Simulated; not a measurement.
**Filling a Woods-Saxon well (radius 13.6 bohr*, depth 4.17 hartree*, edge 0.68 bohr*), with a point charge of +2 at the centre: electrons 1 to 8**

Which level does each new electron take in a Woods-Saxon well (radius 13.6 bohr*, depth 4.17 hartree*, edge 0.68 bohr*), with a point charge of +2 at the centre, and at which counts is the dot hardest to charge further? Each count tries a few candidate levels and keeps the lowest.

The numbers are computed with a radial solver (version 2): non-relativistic spin-polarised Kohn-Sham, LDA (Slater exchange, Perdew-Wang correlation), spherically averaged shells.

## 1. What is given

| Item | Value |
| --- | --- |
| well | a Woods-Saxon well (radius 13.6 bohr*, depth 4.17 hartree*, edge 0.68 bohr*), with a point charge of +2 at the centre |
| functional | LDA (Slater exchange, Perdew-Wang correlation) |
| levels | named by radial order: 1s, 1p, 1d, 2s, 1f and so on |
| units | effective atomic units, hartree* and bohr* |
| configuration carried in | none |

The runs follow, count by count.

## 2. 1 electrons

Candidate: add 1s up. Settings of this run:

```ini
kind = woods-saxon
xc = PW
radius = 13.6  # bohr
depth = 4.17  # hartree
edge = 0.68  # bohr
z = 2  # e
electrons = 1
background = 0  # e
configuration = 1s(up 1, down 0)
```

Started as:

```bash
python run_model.py task.json out
```

task.json names the series; the program runs every candidate in turn, and a move starts from the lowest state found so far. In the records, mag is the spin moment and err the last SCF error; their hartree and bohr are effective units.

Results of the run (chosen fields of its result record, rounded):

```text
{
  "status": "converged",
  "energy_total [hartree]": -6.11176048,
  "energy_kinetic [hartree]": 1.923797,
  "energy_external [hartree]": -8.092596,
  "energy_hartree [hartree]": 0.6094647,
  "energy_xc [hartree]": -0.5524258,
  "energy_background [hartree]": 0.0,
  "orbitals [level, occupation, hartree, mean radius in bohr]": [
    ["1s up", 1, -5.68045, 0.771557]
  ],
  "r2_mean [bohr^2]": 0.7997908,
  "mag [bohr magneton]": 1,
  "err": 1.7e-11
}
```

Lowest: 1s(up 1, down 0).

## 3. Electron number 2

Candidate: add 1s down. Settings of this run:

```ini
kind = woods-saxon
xc = PW
radius = 13.6  # bohr
depth = 4.17  # hartree
edge = 0.68  # bohr
z = 2  # e
electrons = 2
background = 0  # e
configuration = 1s2
```

Results of the run (chosen fields of its result record, rounded):

```text
{
  "status": "converged",
  "energy_total [hartree]": -11.174455,
  "energy_kinetic [hartree]": 2.767389,
  "energy_external [hartree]": -14.96488,
  "energy_hartree [hartree]": 1.995862,
  "energy_xc [hartree]": -0.972821,
  "energy_background [hartree]": 0.0,
  "orbitals [level, occupation, hartree, mean radius in bohr]": [
    ["1s up", 1, -4.74026, 0.959352],
    ["1s down", 1, -4.74026, 0.959352]
  ],
  "r2_mean [bohr^2]": 1.2869,
  "mag [bohr magneton]": 0,
  "err": 5.8e-12,
  "alpha [bohr^3]": 1.6586
}
```

Candidate: add 1p up. Changed: configuration = 1s(up 1, down 0) 1p(up 1, down 0).

Result:

```text
{
  "status": "converged",
  "energy_total [hartree]": -10.4185421,
  "energy_kinetic [hartree]": 2.063826,
  "energy_external [hartree]": -12.81265,
  "energy_hartree [hartree]": 0.9957775,
  "energy_xc [hartree]": -0.6654942,
  "energy_background [hartree]": 0.0,
  "orbitals [level, occupation, hartree, mean radius in bohr]": [
    ["1s up", 1, -5.40546, 0.783035],
    ["1p up", 1, -4.23103, 4.3456]
  ],
  "r2_mean [bohr^2]": 11.695,
  "mag [bohr magneton]": 2,
  "err": 1.6e-10
}
```

| candidate | configuration | above the lowest (hartree*) |
| --- | --- | --- |
| add 1s down | 1s2 | lowest |
| add 1p up | 1s(up 1, down 0) 1p(up 1, down 0) | 0.756 |

The series goes on from 1s2.

## 4. N = 3

Candidate: add 2s up. Settings of this run:

```ini
kind = woods-saxon
xc = PW
radius = 13.6  # bohr
depth = 4.17  # hartree
edge = 0.68  # bohr
z = 2  # e
electrons = 3
background = 0  # e
configuration = 1s2 2s(up 1, down 0)
```

Results of the run (chosen fields of its result record, rounded):

```text
{
  "status": "converged",
  "energy_total [hartree]": -15.3058354,
  "energy_kinetic [hartree]": 2.812473,
  "energy_external [hartree]": -19.46376,
  "energy_hartree [hartree]": 2.391896,
  "energy_xc [hartree]": -1.046448,
  "energy_background [hartree]": 0.0,
  "orbitals [level, occupation, hartree, mean radius in bohr]": [
    ["1s up", 1, -4.57738, 0.966686],
    ["2s up", 1, -4.08599, 6.76852],
    ["1s down", 1, -4.57545, 0.965121]
  ],
  "r2_mean [bohr^2]": 17.48206,
  "mag [bohr magneton]": 1,
  "err": 1.4e-09
}
```

Candidate: add 1p up. Changed: configuration = 1s2 1p(up 1, down 0).

Result:

```text
{
  "status": "converged",
  "energy_total [hartree]": -15.2817112,
  "energy_kinetic [hartree]": 2.822752,
  "energy_external [hartree]": -19.42483,
  "energy_hartree [hartree]": 2.360912,
  "energy_xc [hartree]": -1.040544,
  "energy_background [hartree]": 0.0,
  "orbitals [level, occupation, hartree, mean radius in bohr]": [
    ["1s up", 1, -4.58967, 0.964526],
    ["1p up", 1, -4.06484, 7.18212],
    ["1s down", 1, -4.58933, 0.961953]
  ],
  "r2_mean [bohr^2]": 19.33125,
  "mag [bohr magneton]": 1,
  "err": 3.7e-10
}
```

Candidate: move 2s up to 1p up: the same state as a run above.

| candidate | configuration | above the lowest (hartree*) |
| --- | --- | --- |
| add 2s up | 1s2 2s(up 1, down 0) | lowest |
| add 1p up | 1s2 1p(up 1, down 0) | 0.0241 |
| move 2s up to 1p up | 1s2 1p(up 1, down 0) | 0.0241 |

Kept: 1s2 2s(up 1, down 0).

## 5. 4 electrons

Candidate: add 2s down. Settings of this run:

```ini
kind = woods-saxon
xc = PW
radius = 13.6  # bohr
depth = 4.17  # hartree
edge = 0.68  # bohr
z = 2  # e
electrons = 4
background = 0  # e
configuration = 1s2 2s2
```

Results of the run (chosen fields of its result record, rounded):

```text
{
  "status": "converged",
  "energy_total [hartree]": -19.3305976,
  "energy_kinetic [hartree]": 2.851088,
  "energy_external [hartree]": -23.89559,
  "energy_hartree [hartree]": 2.845146,
  "energy_xc [hartree]": -1.131242,
  "energy_background [hartree]": 0.0,
  "orbitals [level, occupation, hartree, mean radius in bohr]": [
    ["1s up", 1, -4.44028, 0.967366],
    ["2s up", 1, -3.9771, 7.30132],
    ["1s down", 1, -4.44028, 0.967366],
    ["2s down", 1, -3.9771, 7.30132]
  ],
  "r2_mean [bohr^2]": 29.26036,
  "mag [bohr magneton]": 0,
  "err": 7.2e-11,
  "alpha [bohr^3]": 927.628
}
```

Candidate: add 1p up. Changed: configuration = 1s2 1p(up 1, down 0) 2s(up 1, down 0).

Result:

```text
{
  "status": "converged",
  "energy_total [hartree]": -19.3195713,
  "energy_kinetic [hartree]": 2.866338,
  "energy_external [hartree]": -23.87241,
  "energy_hartree [hartree]": 2.825049,
  "energy_xc [hartree]": -1.13855,
  "energy_background [hartree]": 0.0,
  "orbitals [level, occupation, hartree, mean radius in bohr]": [
    ["1s up", 1, -4.44879, 0.966764],
    ["1p up", 1, -3.96527, 7.58515],
    ["2s up", 1, -3.98679, 7.26749],
    ["1s down", 1, -4.44741, 0.964326]
  ],
  "r2_mean [bohr^2]": 30.09966,
  "mag [bohr magneton]": 2,
  "err": 5.6e-10
}
```

Candidate: add 1p down. Changed: configuration = 1s2 1p(up 0, down 1) 2s(up 1, down 0).

Result:

```text
{
  "status": "converged",
  "energy_total [hartree]": -19.3093332,
  "energy_kinetic [hartree]": 2.865706,
  "energy_external [hartree]": -23.86894,
  "energy_hartree [hartree]": 2.821475,
  "energy_xc [hartree]": -1.127578,
  "energy_background [hartree]": 0.0,
  "orbitals [level, occupation, hartree, mean radius in bohr]": [
    ["1s up", 1, -4.44985, 0.965491],
    ["2s up", 1, -3.97948, 7.27685],
    ["1s down", 1, -4.44881, 0.966007],
    ["1p down", 1, -3.95791, 7.64244]
  ],
  "r2_mean [bohr^2]": 30.36902,
  "mag [bohr magneton]": 0,
  "err": 3.8e-10
}
```

Candidate: move 2s up to 1p up. Changed: configuration = 1s2 1p(up 1, down 0) 2s(up 0, down 1).

Result:

```text
{
  "status": "converged",
  "energy_total [hartree]": -19.3093332,
  "energy_kinetic [hartree]": 2.865706,
  "energy_external [hartree]": -23.86894,
  "energy_hartree [hartree]": 2.821475,
  "energy_xc [hartree]": -1.127578,
  "energy_background [hartree]": 0.0,
  "orbitals [level, occupation, hartree, mean radius in bohr]": [
    ["1s up", 1, -4.44881, 0.966007],
    ["1p up", 1, -3.95791, 7.64244],
    ["1s down", 1, -4.44985, 0.965491],
    ["2s down", 1, -3.97948, 7.27685]
  ],
  "r2_mean [bohr^2]": 30.36902,
  "mag [bohr magneton]": 0,
  "err": 3.8e-10
}
```

Candidate: move 2s down to 1p up: the same state as a run above.

Candidate: move 2s down to 1p down: the same state as a run above.

| candidate | configuration | above the lowest (hartree*) |
| --- | --- | --- |
| add 2s down | 1s2 2s2 | lowest |
| add 1p up | 1s2 1p(up 1, down 0) 2s(up 1, down 0) | 0.0110 |
| add 1p down | 1s2 1p(up 0, down 1) 2s(up 1, down 0) | 0.0213 |
| move 2s up to 1p up | 1s2 1p(up 1, down 0) 2s(up 0, down 1) | 0.0213 |
| move 2s down to 1p up | 1s2 1p(up 1, down 0) 2s(up 1, down 0) | 0.0110 |
| move 2s down to 1p down | 1s2 1p(up 0, down 1) 2s(up 1, down 0) | 0.0213 |

Lowest: 1s2 2s2.

From the same record, its empty bound levels (hartree) and its density (bohr, e/bohr³):

```text
empty: [["1p up", -3.9558], ["1d up", -3.9167], ["1f up", -3.868], ["2p up", -3.821], ["1g up", -3.8103], ["1p down", -3.9558], ["1d down", -3.9167], ["1f down", -3.868], ["2p down", -3.821], ["1g down", -3.8103]]
r: [0.2164, 0.7601, 1.304, 1.847, 2.391, 2.935, 3.479, 4.022, 4.566, 5.11, 5.653, 6.197, 6.741, 7.285, 7.828, 8.372, 8.916, 9.459, 10.0, 10.55]
n: [1.51, 0.2143, 0.03774, 0.007701, 0.001902, 0.0007517, 0.0005611, 0.0005719, 0.0006164, 0.0006535, 0.000671, 0.0006648, 0.0006334, 0.0005779, 0.0005022, 0.0004124, 0.0003168, 0.0002249, 0.000145, 8.18e-05]
```

## 6. N = 5

Candidate: add 1p up. Settings of this run:

```ini
kind = woods-saxon
xc = PW
radius = 13.6  # bohr
depth = 4.17  # hartree
edge = 0.68  # bohr
z = 2  # e
electrons = 5
background = 0  # e
configuration = 1s2 1p(up 1, down 0) 2s2
```

Results of the run (chosen fields of its result record, rounded):

```text
{
  "status": "converged",
  "energy_total [hartree]": -23.2392258,
  "energy_kinetic [hartree]": 2.909001,
  "energy_external [hartree]": -28.27485,
  "energy_hartree [hartree]": 3.35676,
  "energy_xc [hartree]": -1.230139,
  "energy_background [hartree]": 0.0,
  "orbitals [level, occupation, hartree, mean radius in bohr]": [
    ["1s up", 1, -4.32353, 0.966798],
    ["1p up", 1, -3.8612, 7.94088],
    ["2s up", 1, -3.88064, 7.66386],
    ["1s down", 1, -4.32344, 0.965912],
    ["2s down", 1, -3.87286, 7.66841]
  ],
  "r2_mean [bohr^2]": 38.80693,
  "mag [bohr magneton]": 1,
  "err": 1.5e-09
}
```

Candidate: add 1d up. Changed: configuration = 1s2 1d(up 1, down 0) 2s2.

Result:

```text
{
  "status": "converged",
  "energy_total [hartree]": -23.2034711,
  "energy_kinetic [hartree]": 2.947924,
  "energy_external [hartree]": -28.25298,
  "energy_hartree [hartree]": 3.329506,
  "energy_xc [hartree]": -1.227924,
  "energy_background [hartree]": 0.0,
  "orbitals [level, occupation, hartree, mean radius in bohr]": [
    ["1s up", 1, -4.33261, 0.965792],
    ["1d up", 1, -3.82814, 8.40745],
    ["2s up", 1, -3.88325, 7.67272],
    ["1s down", 1, -4.33267, 0.965597],
    ["2s down", 1, -3.87585, 7.6303]
  ],
  "r2_mean [bohr^2]": 40.11986,
  "mag [bohr magneton]": 1,
  "err": 1.7e-09
}
```

Candidate: move 1p up to 1d up: the same state as a run above.

Candidate: move 2s down to 1p up. Changed: configuration = 1s2 1p(up 2, down 0) 2s(up 1, down 0).

Result:

```text
{
  "status": "converged",
  "energy_total [hartree]": -23.2361632,
  "energy_kinetic [hartree]": 2.925967,
  "energy_external [hartree]": -28.25813,
  "energy_hartree [hartree]": 3.341046,
  "energy_xc [hartree]": -1.245051,
  "energy_background [hartree]": 0.0,
  "orbitals [level, occupation, hartree, mean radius in bohr]": [
    ["1s up", 1, -4.3299, 0.966298],
    ["1p up", 2, -3.86797, 7.91315],
    ["2s up", 1, -3.88755, 7.63723],
    ["1s down", 1, -4.32887, 0.963673]
  ],
  "r2_mean [bohr^2]": 39.31315,
  "mag [bohr magneton]": 3,
  "err": 1.9e-09
}
```

Candidate: move 2s down to 1p down. Changed: configuration = 1s2 1p(up 1, down 1) 2s(up 1, down 0).

Result:

```text
{
  "status": "converged",
  "energy_total [hartree]": -23.2198348,
  "energy_kinetic [hartree]": 2.925051,
  "energy_external [hartree]": -28.2547,
  "energy_hartree [hartree]": 3.337679,
  "energy_xc [hartree]": -1.22786,
  "energy_background [hartree]": 0.0,
  "orbitals [level, occupation, hartree, mean radius in bohr]": [
    ["1s up", 1, -4.33071, 0.965526],
    ["1p up", 1, -3.86277, 7.92179],
    ["2s up", 1, -3.88234, 7.64037],
    ["1s down", 1, -4.32989, 0.964914],
    ["1p down", 1, -3.85496, 7.96574]
  ],
  "r2_mean [bohr^2]": 39.53994,
  "mag [bohr magneton]": 1,
  "err": 1.1e-09
}
```

| candidate | configuration | above the lowest (hartree*) |
| --- | --- | --- |
| add 1p up | 1s2 1p(up 1, down 0) 2s2 | lowest |
| add 1d up | 1s2 1d(up 1, down 0) 2s2 | 0.0358 |
| move 1p up to 1d up | 1s2 1d(up 1, down 0) 2s2 | 0.0358 |
| move 2s down to 1p up | 1s2 1p(up 2, down 0) 2s(up 1, down 0) | 0.00306 |
| move 2s down to 1p down | 1s2 1p(up 1, down 1) 2s(up 1, down 0) | 0.0194 |

The series goes on from 1s2 1p(up 1, down 0) 2s2.

## 7. N = 6

Candidate: add 1p up. Settings of this run:

```ini
kind = woods-saxon
xc = PW
radius = 13.6  # bohr
depth = 4.17  # hartree
edge = 0.68  # bohr
z = 2  # e
electrons = 6
background = 0  # e
configuration = 1s2 1p(up 2, down 0) 2s2
```

Results of the run (chosen fields of its result record, rounded):

```text
{
  "status": "converged",
  "energy_total [hartree]": -27.0528074,
  "energy_kinetic [hartree]": 2.972774,
  "energy_external [hartree]": -32.64009,
  "energy_hartree [hartree]": 3.956526,
  "energy_xc [hartree]": -1.342019,
  "energy_background [hartree]": 0.0,
  "orbitals [level, occupation, hartree, mean radius in bohr]": [
    ["1s up", 1, -4.21167, 0.96616],
    ["1p up", 2, -3.76597, 8.18912],
    ["2s up", 1, -3.78402, 7.94892],
    ["1s down", 1, -4.21156, 0.964896],
    ["2s down", 1, -3.77061, 7.95182]
  ],
  "r2_mean [bohr^2]": 46.1047,
  "mag [bohr magneton]": 2,
  "err": 6.8e-10
}
```

Candidate: add 1p down. Changed: configuration = 1s2 1p(up 1, down 1) 2s2.

Result:

```text
{
  "status": "converged",
  "energy_total [hartree]": -27.0461985,
  "energy_kinetic [hartree]": 2.972332,
  "energy_external [hartree]": -32.63911,
  "energy_hartree [hartree]": 3.955689,
  "energy_xc [hartree]": -1.335104,
  "energy_background [hartree]": 0.0,
  "orbitals [level, occupation, hartree, mean radius in bohr]": [
    ["1s up", 1, -4.21177, 0.96557],
    ["1p up", 1, -3.76025, 8.19618],
    ["2s up", 1, -3.7783, 7.95111],
    ["1s down", 1, -4.21177, 0.96557],
    ["1p down", 1, -3.76025, 8.19618],
    ["2s down", 1, -3.7783, 7.95111]
  ],
  "r2_mean [bohr^2]": 46.15467,
  "mag [bohr magneton]": 0,
  "err": 1e-10
}
```

Candidate: add 1d up. Changed: configuration = 1s2 1p(up 1, down 0) 1d(up 1, down 0) 2s2.

Result:

```text
{
  "status": "converged",
  "energy_total [hartree]": -27.0193585,
  "energy_kinetic [hartree]": 3.00986,
  "energy_external [hartree]": -32.62242,
  "energy_hartree [hartree]": 3.933808,
  "energy_xc [hartree]": -1.340606,
  "energy_background [hartree]": 0.0,
  "orbitals [level, occupation, hartree, mean radius in bohr]": [
    ["1s up", 1, -4.21866, 0.965493],
    ["1p up", 1, -3.76798, 8.18906],
    ["1d up", 1, -3.73453, 8.57403],
    ["2s up", 1, -3.78603, 7.94819],
    ["1s down", 1, -4.21864, 0.964691],
    ["2s down", 1, -3.77284, 7.92101]
  ],
  "r2_mean [bohr^2]": 47.00842,
  "mag [bohr magneton]": 2,
  "err": 5.1e-10
}
```

Candidate: move 1p up to 1p down: the same state as a run above.

Candidate: move 1p up to 1d up: the same state as a run above.

Candidate: move 2s down to 1p up. Changed: configuration = 1s2 1p(up 3, down 0) 2s(up 1, down 0).

Result:

```text
{
  "status": "converged",
  "energy_total [hartree]": -27.0557517,
  "energy_kinetic [hartree]": 2.990477,
  "energy_external [hartree]": -32.62721,
  "energy_hartree [hartree]": 3.943451,
  "energy_xc [hartree]": -1.362469,
  "energy_background [hartree]": 0.0,
  "orbitals [level, occupation, hartree, mean radius in bohr]": [
    ["1s up", 1, -4.21681, 0.965734],
    ["1p up", 3, -3.77134, 8.16884],
    ["2s up", 1, -3.78948, 7.9293],
    ["1s down", 1, -4.21602, 0.963156]
  ],
  "r2_mean [bohr^2]": 46.44861,
  "mag [bohr magneton]": 4,
  "err": 1.9e-09
}
```

Candidate: move 2s down to 1p down. Changed: configuration = 1s2 1p(up 2, down 1) 2s(up 1, down 0).

Result:

```text
{
  "status": "converged",
  "energy_total [hartree]": -27.0347757,
  "energy_kinetic [hartree]": 2.989274,
  "energy_external [hartree]": -32.62407,
  "energy_hartree [hartree]": 3.940567,
  "energy_xc [hartree]": -1.340546,
  "energy_background [hartree]": 0.0,
  "orbitals [level, occupation, hartree, mean radius in bohr]": [
    ["1s up", 1, -4.21731, 0.965232],
    ["1p up", 2, -3.76715, 8.17345],
    ["2s up", 1, -3.7853, 7.92964],
    ["1s down", 1, -4.21666, 0.964124],
    ["1p down", 1, -3.75372, 8.21344]
  ],
  "r2_mean [bohr^2]": 46.62096,
  "mag [bohr magneton]": 2,
  "err": 1.6e-09
}
```

Candidate: move 1p up to 1d up. Changed: configuration = 1s2 1p(up 2, down 0) 1d(up 1, down 0) 2s(up 1, down 0).

Result:

```text
{
  "status": "converged",
  "energy_total [hartree]": -27.0221116,
  "energy_kinetic [hartree]": 3.027746,
  "energy_external [hartree]": -32.60857,
  "energy_hartree [hartree]": 3.919762,
  "energy_xc [hartree]": -1.361049,
  "energy_background [hartree]": 0.0,
  "orbitals [level, occupation, hartree, mean radius in bohr]": [
    ["1s up", 1, -4.22424, 0.965039],
    ["1p up", 2, -3.77343, 8.16472],
    ["1d up", 1, -3.73977, 8.55137],
    ["2s up", 1, -3.79159, 7.92384],
    ["1s down", 1, -4.2235, 0.96286]
  ],
  "r2_mean [bohr^2]": 47.38728,
  "mag [bohr magneton]": 4,
  "err": 1.1e-09
}
```

Candidate: move 2s up to 2s down. Changed: configuration = 1s2 1p(up 3, down 0) 2s(up 0, down 1).

Result:

```text
{
  "status": "converged",
  "energy_total [hartree]": -27.034756,
  "energy_kinetic [hartree]": 2.989584,
  "energy_external [hartree]": -32.62397,
  "energy_hartree [hartree]": 3.940154,
  "energy_xc [hartree]": -1.340519,
  "energy_background [hartree]": 0.0,
  "orbitals [level, occupation, hartree, mean radius in bohr]": [
    ["1s up", 1, -4.2169, 0.965489],
    ["1p up", 3, -3.76718, 8.1885],
    ["1s down", 1, -4.2173, 0.96398],
    ["2s down", 1, -3.77193, 7.93212]
  ],
  "r2_mean [bohr^2]": 46.64122,
  "mag [bohr magneton]": 2,
  "err": 7e-10
}
```

Candidate: move 2s up to 1d up. Changed: configuration = 1s2 1p(up 3, down 0) 1d(up 1, down 0).

Result:

```text
{
  "status": "converged",
  "energy_total [hartree]": -27.0039423,
  "energy_kinetic [hartree]": 3.04474,
  "energy_external [hartree]": -32.59159,
  "energy_hartree [hartree]": 3.902741,
  "energy_xc [hartree]": -1.359832,
  "energy_background [hartree]": 0.0,
  "orbitals [level, occupation, hartree, mean radius in bohr]": [
    ["1s up", 1, -4.22985, 0.964313],
    ["1p up", 3, -3.77466, 8.16247],
    ["1d up", 1, -3.74098, 8.54958],
    ["1s down", 1, -4.22961, 0.961865]
  ],
  "r2_mean [bohr^2]": 47.95407,
  "mag [bohr magneton]": 4,
  "err": 1.2e-09
}
```

| candidate | configuration | above the lowest (hartree*) |
| --- | --- | --- |
| add 1p up | 1s2 1p(up 2, down 0) 2s2 | 0.00294 |
| add 1p down | 1s2 1p(up 1, down 1) 2s2 | 0.00955 |
| add 1d up | 1s2 1p(up 1, down 0) 1d(up 1, down 0) 2s2 | 0.0364 |
| move 1p up to 1p down | 1s2 1p(up 1, down 1) 2s2 | 0.00955 |
| move 1p up to 1d up | 1s2 1p(up 1, down 0) 1d(up 1, down 0) 2s2 | 0.0364 |
| move 2s down to 1p up | 1s2 1p(up 3, down 0) 2s(up 1, down 0) | lowest |
| move 2s down to 1p down | 1s2 1p(up 2, down 1) 2s(up 1, down 0) | 0.0210 |
| move 1p up to 1d up | 1s2 1p(up 2, down 0) 1d(up 1, down 0) 2s(up 1, down 0) | 0.0336 |
| move 2s up to 2s down | 1s2 1p(up 3, down 0) 2s(up 0, down 1) | 0.0210 |
| move 2s up to 1d up | 1s2 1p(up 3, down 0) 1d(up 1, down 0) | 0.0518 |

Kept: 1s2 1p(up 3, down 0) 2s(up 1, down 0).

(Continued in part 2 of 2.)
